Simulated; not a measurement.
# FH₃OSSi, SMILES O[SiH](F)S: a ladder of methods at one geometry

Computed with the program's Python interface.

Typed at the interpreter:
```pycon
>>> from dataclasses import dataclass
>>> import dft as az
>>> @dataclass(frozen=True)
... class RunConfig:
...     basis: str = "def2-SVP"
...
>>> opts = RunConfig()
>>> molecule = (
...     az.Crystal.molecule()
...     .atom("O", (-1.2755, 0.9794, -0.2691))
...     .atom("Si", (-0.0309, 0.2274, 0.364))
...     .atom("F", (1.2455, 1.104, 0.0475))
...     .atom("S", (0.2262, -1.6132, -0.6683))
...     .atom("H", (-1.2463, 1.185, -1.2496))
...     .atom("H", (-0.1921, 0.0307, 1.8175))
...     .atom("H", (1.3343, -1.9813, -0.0876))
... )
>>> job = molecule.calculation().basis(gaussian=opts.basis).accuracy("high")
>>> methods = ["mp2", "ccsd", "ccsd_t"]
>>> reports = [job.correlation(m).run().report for m in methods]

>>> print(f"Hartree-Fock reference {reports[0]['reference_energy_ev'] / 27.211386246:.6f} Ha")
Hartree-Fock reference -862.288588 Ha
>>> best = reports[-1]["free_energy_ev"] - reports[-1]["reference_energy_ev"]
>>> for method, each in zip(methods, reports):
...     gained = each["free_energy_ev"] - each["reference_energy_ev"]
...     print(f"{method:8s} total {each['free_energy_ev'] / 27.211386246:.6f} Ha  correlation {gained:9.4f} eV  ({100 * gained / best:.1f} % of the last)")
...
mp2      total -862.883699 Ha  correlation  -16.1938 eV  (93.0 % of the last)
ccsd     total -862.915747 Ha  correlation  -17.0658 eV  (98.0 % of the last)
ccsd_t   total -862.928231 Ha  correlation  -17.4056 eV  (100.0 % of the last)
```

Caveats:
- These settings explore the input space; basis and method may be short of convergence.
- The geometry is a force-field or estimated start, not a minimum of this method, and the basis set is short of its limit. A lower total doesn't mark the better method: functionals have no common bound, and MP2 and coupled cluster aren't variational.
- Inner cores stay frozen, so this is valence correlation.
- Hardware and time: 24 s on 1 thread of Arm Neoverse V1 (shared host), peak memory 0.42 GiB.

(Lines on the test bed's own set-up are left out of the output.)
